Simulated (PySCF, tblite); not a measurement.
# C₂H₃AlO: diradical character, part 2 of 4

tblite 0.8.0 and PySCF 2.14.0. Atoms count from 0. The steps go on from the part before.

## (7) Diradical character: HF/def2-SVP, geometry of multiplicity 3

The job: settings as JSON, then the geometry in Å.

```
{"job": {"kind": "bs", "xc": "HF", "basis": "def2-SVP", "rks": true, "grid": 1}, "charge": 0, "high_spin_multiplicity": 3}
Al     2.051349    -1.238354    -0.086148
C      0.744420     0.353415     0.009049
C     -0.702198    -0.085253     0.002901
O      1.113713     1.504751     0.064977
H     -1.186609     0.250103     0.934968
H     -0.799205    -1.178330    -0.082040
H     -1.221471     0.393668    -0.843607
```

Method: HF/def2-SVP high-spin, broken-symmetry and restricted single points, gas phase.

Standard output:

```text
high-spin state, multiplicity 3
final grid: 61632 points
cycle   1  E = -393.8323295906  dE =  5.027e-01  |g| = 4.845e-01  |ddm| = 1.997e+00
cycle   2  E = -393.8783816345  dE = -4.605e-02  |g| = 4.605e-01  |ddm| = 8.378e-01
cycle   3  E = -393.9611661990  dE = -8.278e-02  |g| = 5.221e-02  |ddm| = 4.298e-01
cycle   4  E = -393.9654801422  dE = -4.314e-03  |g| = 2.559e-02  |ddm| = 1.510e-01
cycle   5  E = -393.9667689839  dE = -1.289e-03  |g| = 1.572e-02  |ddm| = 8.276e-02
cycle   6  E = -393.9675789214  dE = -8.099e-04  |g| = 1.069e-02  |ddm| = 6.724e-02
cycle   7  E = -393.9680585048  dE = -4.796e-04  |g| = 5.826e-03  |ddm| = 5.691e-02
cycle   8  E = -393.9683298990  dE = -2.714e-04  |g| = 4.394e-03  |ddm| = 4.447e-02
cycle   9  E = -393.9684381432  dE = -1.082e-04  |g| = 4.352e-03  |ddm| = 1.922e-02
cycle  10  E = -393.9684755528  dE = -3.741e-05  |g| = 4.415e-03  |ddm| = 6.437e-03
cycle  11  E = -393.9682049376  dE =  2.706e-04  |g| = 3.774e-03  |ddm| = 5.030e-02
cycle  12  E = -393.9679338473  dE =  2.711e-04  |g| = 3.020e-03  |ddm| = 7.140e-02
cycle  13  E = -393.9677478868  dE =  1.860e-04  |g| = 2.264e-03  |ddm| = 8.550e-02
cycle  14  E = -393.9677381865  dE =  9.700e-06  |g| = 1.558e-03  |ddm| = 2.019e-02
cycle  15  E = -393.9677325869  dE =  5.600e-06  |g| = 1.441e-03  |ddm| = 1.982e-02
cycle  16  E = -393.9677448294  dE = -1.224e-05  |g| = 1.046e-03  |ddm| = 1.726e-02
cycle  17  E = -393.9677548429  dE = -1.001e-05  |g| = 7.437e-04  |ddm| = 1.218e-02
cycle  18  E = -393.9677607633  dE = -5.920e-06  |g| = 5.502e-04  |ddm| = 8.474e-03
cycle  19  E = -393.9677659793  dE = -5.216e-06  |g| = 4.081e-04  |ddm| = 1.012e-02
cycle  20  E = -393.9677678377  dE = -1.858e-06  |g| = 1.687e-04  |ddm| = 7.858e-03
cycle  21  E = -393.9677679228  dE = -8.514e-08  |g| = 1.063e-04  |ddm| = 1.495e-03
cycle  22  E = -393.9677679029  dE =  1.986e-08  |g| = 7.402e-05  |ddm| = 8.990e-04
cycle  23  E = -393.9677678132  dE =  8.972e-08  |g| = 3.057e-05  |ddm| = 1.997e-03
cycle  24  E = -393.9677677937  dE =  1.951e-08  |g| = 2.260e-05  |ddm| = 6.823e-04
cycle  25  E = -393.9677677883  dE =  5.444e-09  |g| = 1.804e-05  |ddm| = 2.863e-04
converged SCF energy = -393.9677677883

broken-symmetry state, M_S = 0, start: spins of the second site flipped
final grid: 29312 points
cycle   1  E = -393.9573468107  dE = -1.242e-02  |g| = 4.400e-02  |ddm| = 2.159e-01
cycle   2  E = -393.9602960690  dE = -2.949e-03  |g| = 2.298e-02  |ddm| = 1.112e-01
cycle   3  E = -393.9618154177  dE = -1.519e-03  |g| = 1.164e-02  |ddm| = 1.134e-01
cycle   4  E = -393.9621024321  dE = -2.870e-04  |g| = 7.610e-03  |ddm| = 3.164e-02
cycle   5  E = -393.9624845387  dE = -3.821e-04  |g| = 6.025e-03  |ddm| = 5.020e-02
cycle   6  E = -393.9626534087  dE = -1.689e-04  |g| = 5.733e-03  |ddm| = 2.315e-02
cycle   7  E = -393.9628216840  dE = -1.683e-04  |g| = 5.730e-03  |ddm| = 2.331e-02
cycle   8  E = -393.9628783394  dE = -5.666e-05  |g| = 5.757e-03  |ddm| = 7.739e-03
cycle   9  E = -393.9627890742  dE =  8.927e-05  |g| = 5.597e-03  |ddm| = 1.753e-02
cycle  10  E = -393.9628870502  dE = -9.798e-05  |g| = 5.383e-03  |ddm| = 2.445e-02
cycle  11  E = -393.9631386926  dE = -2.516e-04  |g| = 5.080e-03  |ddm| = 3.829e-02
cycle  12  E = -393.9634299084  dE = -2.912e-04  |g| = 4.782e-03  |ddm| = 4.401e-02
cycle  13  E = -393.9640079057  dE = -5.780e-04  |g| = 3.830e-03  |ddm| = 9.941e-02
cycle  14  E = -393.9642908471  dE = -2.829e-04  |g| = 2.927e-03  |ddm| = 6.692e-02
cycle  15  E = -393.9644297226  dE = -1.389e-04  |g| = 6.029e-03  |ddm| = 1.195e-01
cycle  16  E = -393.9644515952  dE = -2.187e-05  |g| = 1.397e-03  |ddm| = 5.601e-02
cycle  17  E = -393.9644763498  dE = -2.475e-05  |g| = 1.715e-03  |ddm| = 3.871e-02
cycle  18  E = -393.9644781621  dE = -1.812e-06  |g| = 1.820e-03  |ddm| = 8.770e-03
cycle  19  E = -393.9644848712  dE = -6.709e-06  |g| = 1.196e-03  |ddm| = 7.479e-03
cycle  20  E = -393.9644868847  dE = -2.014e-06  |g| = 1.050e-03  |ddm| = 2.522e-03
cycle  21  E = -393.9644847482  dE =  2.137e-06  |g| = 7.828e-04  |ddm| = 5.356e-03
cycle  22  E = -393.9644830173  dE =  1.731e-06  |g| = 5.412e-04  |ddm| = 5.054e-03
cycle  23  E = -393.9644833787  dE = -3.614e-07  |g| = 3.014e-04  |ddm| = 4.397e-03
cycle  24  E = -393.9644837478  dE = -3.690e-07  |g| = 1.641e-04  |ddm| = 2.751e-03
cycle  25  E = -393.9644839112  dE = -1.635e-07  |g| = 9.892e-05  |ddm| = 1.322e-03
cycle  26  E = -393.9644839473  dE = -3.610e-08  |g| = 6.153e-05  |ddm| = 8.738e-04
cycle  27  E = -393.9644839822  dE = -3.486e-08  |g| = 3.353e-05  |ddm| = 5.594e-04
cycle  28  E = -393.9644839980  dE = -1.577e-08  |g| = 1.413e-05  |ddm| = 5.071e-04
cycle  29  E = -393.9644840006  dE = -2.603e-09  |g| = 7.027e-06  |ddm| = 2.133e-04
converged SCF energy = -393.9644840006

<S^2> high spin = 2.0498, broken symmetry = 1.1213
E(HS) - E(BS) = -720.71 cm-1
J_noodleman = 720.71 cm-1
J_unprojected = 360.35 cm-1
J_yamaguchi = 776.24 cm-1

restricted closed-shell singlet
final grid: 29312 points
cycle   1  E = -394.0078503106  dE = -1.467e-02  |g| = 1.358e-01  |ddm| = 5.760e-01
cycle   2  E = -394.0103230144  dE = -2.473e-03  |g| = 9.032e-02  |ddm| = 2.142e-01
cycle   3  E = -394.0119251570  dE = -1.602e-03  |g| = 1.491e-02  |ddm| = 8.043e-02
cycle   4  E = -394.0120185367  dE = -9.338e-05  |g| = 5.812e-03  |ddm| = 2.609e-02
cycle   5  E = -394.0120509679  dE = -3.243e-05  |g| = 1.890e-03  |ddm| = 2.203e-02
cycle   6  E = -394.0120542795  dE = -3.312e-06  |g| = 4.025e-04  |ddm| = 1.010e-02
cycle   7  E = -394.0120544794  dE = -1.999e-07  |g| = 1.137e-04  |ddm| = 2.011e-03
cycle   8  E = -394.0120544982  dE = -1.886e-08  |g| = 4.223e-05  |ddm| = 5.133e-04
cycle   9  E = -394.0120545013  dE = -3.053e-09  |g| = 2.273e-05  |ddm| = 1.766e-04
converged SCF energy = -394.0120545013
```

It took 1 s on 1 thread of Arm Neoverse V2, shared host.

J and the spin gap of this run are not to be taken as properties: a closed-shell solution lies below the broken-symmetry one.

Key values:

```csv
quantity,value
closed shell less high spin,-27.8 kcal/mol
```

## (8) Diradical character: PBE/def2-SVP, geometry of multiplicity 3

Settings changed since step 7:

```diff
@@ -1,2 +1,2 @@
-{"job": {"kind": "bs", "xc": "HF", "basis": "def2-SVP", "rks": true, "grid": 1}, "charge": 0, "high_spin_multiplicity": 3}
+{"job": {"kind": "bs", "xc": "PBE", "basis": "def2-SVP", "rks": true, "grid": 1}, "charge": 0, "high_spin_multiplicity": 3}
 Al     2.051349    -1.238354    -0.086148
```

Method: PBE/def2-SVP high-spin, broken-symmetry and restricted single points, gas phase.

Standard output:

```text
high-spin state, multiplicity 3
final grid: 29312 points
cycle   1  E = -395.0574601942  dE = -1.295e-02  |g| = 1.867e-01  |ddm| = 5.785e-01
cycle   2  E = -394.9419111378  dE =  1.155e-01  |g| = 4.602e-01  |ddm| = 7.778e-01
cycle   3  E = -395.0780236500  dE = -1.361e-01  |g| = 1.800e-02  |ddm| = 6.098e-01
cycle   4  E = -395.0777766190  dE =  2.470e-04  |g| = 2.716e-02  |ddm| = 9.828e-02
cycle   5  E = -395.0783369812  dE = -5.604e-04  |g| = 1.505e-02  |ddm| = 6.012e-02
cycle   6  E = -395.0784349313  dE = -9.795e-05  |g| = 3.067e-03  |ddm| = 1.926e-02
cycle   7  E = -395.0784407329  dE = -5.802e-06  |g| = 2.197e-03  |ddm| = 9.156e-03
cycle   8  E = -395.0784446532  dE = -3.920e-06  |g| = 4.859e-04  |ddm| = 4.511e-03
cycle   9  E = -395.0784448434  dE = -1.902e-07  |g| = 7.896e-05  |ddm| = 1.185e-03
cycle  10  E = -395.0784448571  dE = -1.372e-08  |g| = 3.641e-05  |ddm| = 3.102e-04
cycle  11  E = -395.0784448610  dE = -3.822e-09  |g| = 1.686e-05  |ddm| = 1.650e-04
converged SCF energy = -395.0784448610

broken-symmetry state, M_S = 0, start: spins of the second site flipped
final grid: 29312 points
cycle   1  E = -395.0944064653  dE = -2.391e-02  |g| = 8.260e-02  |ddm| = 9.799e-01
cycle   2  E = -395.0735882900  dE =  2.082e-02  |g| = 2.189e-01  |ddm| = 5.110e-01
cycle   3  E = -395.0976795500  dE = -2.409e-02  |g| = 5.383e-02  |ddm| = 3.793e-01
cycle   4  E = -395.0988998360  dE = -1.220e-03  |g| = 1.557e-02  |ddm| = 6.713e-02
cycle   5  E = -395.0991471479  dE = -2.473e-04  |g| = 4.564e-03  |ddm| = 5.406e-02
cycle   6  E = -395.0992221746  dE = -7.503e-05  |g| = 3.396e-03  |ddm| = 3.508e-02
cycle   7  E = -395.0992957754  dE = -7.360e-05  |g| = 1.991e-03  |ddm| = 4.548e-02
cycle   8  E = -395.0993723030  dE = -7.653e-05  |g| = 1.059e-03  |ddm| = 7.443e-02
cycle   9  E = -395.0994001685  dE = -2.787e-05  |g| = 7.698e-04  |ddm| = 4.593e-02
cycle  10  E = -395.0994109376  dE = -1.077e-05  |g| = 4.801e-04  |ddm| = 2.559e-02
cycle  11  E = -395.0994243021  dE = -1.336e-05  |g| = 3.690e-04  |ddm| = 7.237e-02
cycle  12  E = -395.0994244804  dE = -1.784e-07  |g| = 1.537e-04  |ddm| = 1.137e-02
cycle  13  E = -395.0994244541  dE =  2.629e-08  |g| = 2.201e-04  |ddm| = 8.571e-03
cycle  14  E = -395.0994245171  dE = -6.299e-08  |g| = 3.297e-05  |ddm| = 3.223e-03
cycle  15  E = -395.0994245230  dE = -5.902e-09  |g| = 1.645e-05  |ddm| = 1.096e-03
converged SCF energy = -395.0994245230

<S^2> high spin = 2.0029, broken symmetry = 0.0000
E(HS) - E(BS) = 4604.50 cm-1
J_noodleman = -4604.50 cm-1
J_unprojected = -2302.25 cm-1
J_yamaguchi = -2298.95 cm-1

restricted closed-shell singlet
final grid: 29312 points
cycle   1  E = -395.0697543611  dE =  2.411e-02  |g| = 3.410e-01  |ddm| = 8.875e-01
cycle   2  E = -394.9358332076  dE =  1.339e-01  |g| = 8.693e-01  |ddm| = 1.534e+00
cycle   3  E = -395.0953178290  dE = -1.595e-01  |g| = 1.115e-01  |ddm| = 9.054e-01
cycle   4  E = -395.0989292412  dE = -3.611e-03  |g| = 4.582e-02  |ddm| = 2.282e-01
cycle   5  E = -395.0994091434  dE = -4.799e-04  |g| = 7.182e-03  |ddm| = 5.538e-02
cycle   6  E = -395.0994228650  dE = -1.372e-05  |g| = 2.407e-03  |ddm| = 1.215e-02
cycle   7  E = -395.0994244774  dE = -1.612e-06  |g| = 4.175e-04  |ddm| = 4.162e-03
cycle   8  E = -395.0994245227  dE = -4.532e-08  |g| = 7.269e-05  |ddm| = 7.066e-04
cycle   9  E = -395.0994245242  dE = -1.446e-09  |g| = 7.206e-06  |ddm| = 1.234e-04
converged SCF energy = -395.0994245242
```

It took 6.1 s on 1 thread of Arm Neoverse V2, shared host.

The broken-symmetry state collapsed to a closed shell, so its J has no meaning.

In short:

```csv
quantity,value
closed shell less high spin,-13.2 kcal/mol
```

## (9) Diradical character: B3LYP/def2-SVP, geometry of multiplicity 3

Settings changed since step 8:

```diff
@@ -1,2 +1,2 @@
-{"job": {"kind": "bs", "xc": "PBE", "basis": "def2-SVP", "rks": true, "grid": 1}, "charge": 0, "high_spin_multiplicity": 3}
+{"job": {"kind": "bs", "xc": "B3LYP", "basis": "def2-SVP", "rks": true, "grid": 1}, "charge": 0, "high_spin_multiplicity": 3}
 Al     2.051349    -1.238354    -0.086148
```

Method: B3LYP/def2-SVP high-spin, broken-symmetry and restricted single points, gas phase.

Standard output:

```text
high-spin state, multiplicity 3
final grid: 29312 points
cycle   1  E = -395.3998890782  dE = -1.489e-02  |g| = 1.164e-01  |ddm| = 4.473e-01
cycle   2  E = -395.3813048251  dE =  1.858e-02  |g| = 2.038e-01  |ddm| = 3.851e-01
cycle   3  E = -395.4080497366  dE = -2.674e-02  |g| = 1.418e-02  |ddm| = 2.763e-01
cycle   4  E = -395.4081958328  dE = -1.461e-04  |g| = 1.278e-02  |ddm| = 5.005e-02
cycle   5  E = -395.4082978077  dE = -1.020e-04  |g| = 7.472e-03  |ddm| = 2.119e-02
cycle   6  E = -395.4083412441  dE = -4.344e-05  |g| = 2.283e-03  |ddm| = 1.744e-02
cycle   7  E = -395.4083518803  dE = -1.064e-05  |g| = 1.409e-03  |ddm| = 9.320e-03
cycle   8  E = -395.4083552753  dE = -3.395e-06  |g| = 4.001e-04  |ddm| = 5.994e-03
cycle   9  E = -395.4083559263  dE = -6.510e-07  |g| = 1.442e-04  |ddm| = 3.320e-03
cycle  10  E = -395.4083560086  dE = -8.230e-08  |g| = 4.311e-05  |ddm| = 1.204e-03
cycle  11  E = -395.4083560159  dE = -7.320e-09  |g| = 1.954e-05  |ddm| = 3.038e-04
converged SCF energy = -395.4083560159

broken-symmetry state, M_S = 0, start: spins of the second site flipped
final grid: 29312 points
cycle   1  E = -395.4289895054  dE = -2.969e-02  |g| = 6.609e-02  |ddm| = 6.479e-01
cycle   2  E = -395.4296281033  dE = -6.386e-04  |g| = 1.105e-01  |ddm| = 3.261e-01
cycle   3  E = -395.4357799033  dE = -6.152e-03  |g| = 2.762e-02  |ddm| = 1.595e-01
cycle   4  E = -395.4368026670  dE = -1.023e-03  |g| = 1.447e-02  |ddm| = 7.247e-02
cycle   5  E = -395.4379457685  dE = -1.143e-03  |g| = 7.811e-03  |ddm| = 1.130e-01
cycle   6  E = -395.4389853239  dE = -1.040e-03  |g| = 4.498e-03  |ddm| = 1.786e-01
cycle   7  E = -395.4392578524  dE = -2.725e-04  |g| = 2.709e-03  |ddm| = 9.026e-02
cycle   8  E = -395.4393521880  dE = -9.434e-05  |g| = 1.347e-03  |ddm| = 5.125e-02
cycle   9  E = -395.4394029745  dE = -5.079e-05  |g| = 6.566e-04  |ddm| = 4.970e-02
cycle  10  E = -395.4394143775  dE = -1.140e-05  |g| = 3.671e-04  |ddm| = 2.436e-02
cycle  11  E = -395.4394166718  dE = -2.294e-06  |g| = 1.058e-04  |ddm| = 1.701e-02
cycle  12  E = -395.4394167373  dE = -6.549e-08  |g| = 7.232e-05  |ddm| = 1.167e-03
cycle  13  E = -395.4394167674  dE = -3.016e-08  |g| = 1.140e-05  |ddm| = 1.456e-03
cycle  14  E = -395.4394167691  dE = -1.613e-09  |g| = 9.557e-06  |ddm| = 2.620e-04
converged SCF energy = -395.4394167691

<S^2> high spin = 2.0062, broken symmetry = 0.0000
E(HS) - E(BS) = 6817.05 cm-1
J_noodleman = -6817.05 cm-1
J_unprojected = -3408.52 cm-1
J_yamaguchi = -3397.98 cm-1

restricted closed-shell singlet
final grid: 29312 points
cycle   1  E = -395.4260554203  dE =  6.813e-03  |g| = 2.396e-01  |ddm| = 7.218e-01
cycle   2  E = -395.3970794761  dE =  2.898e-02  |g| = 4.554e-01  |ddm| = 8.612e-01
cycle   3  E = -395.4383401469  dE = -4.126e-02  |g| = 6.401e-02  |ddm| = 4.904e-01
cycle   4  E = -395.4394037729  dE = -1.064e-03  |g| = 7.443e-03  |ddm| = 7.656e-02
cycle   5  E = -395.4394163351  dE = -1.256e-05  |g| = 1.115e-03  |ddm| = 1.000e-02
cycle   6  E = -395.4394167119  dE = -3.768e-07  |g| = 4.050e-04  |ddm| = 2.122e-03
cycle   7  E = -395.4394167643  dE = -5.235e-08  |g| = 1.023e-04  |ddm| = 7.554e-04
cycle   8  E = -395.4394167690  dE = -4.747e-09  |g| = 3.098e-05  |ddm| = 2.595e-04
converged SCF energy = -395.4394167690
```

Run time: 3.9 s. Hardware: 1 thread of Arm Neoverse V2, shared host.

The broken-symmetry state collapsed to a closed shell, so its J has no meaning.

Key values:

```csv
quantity,value
closed shell less high spin,-19.5 kcal/mol
```

[end of part 2 of 4]
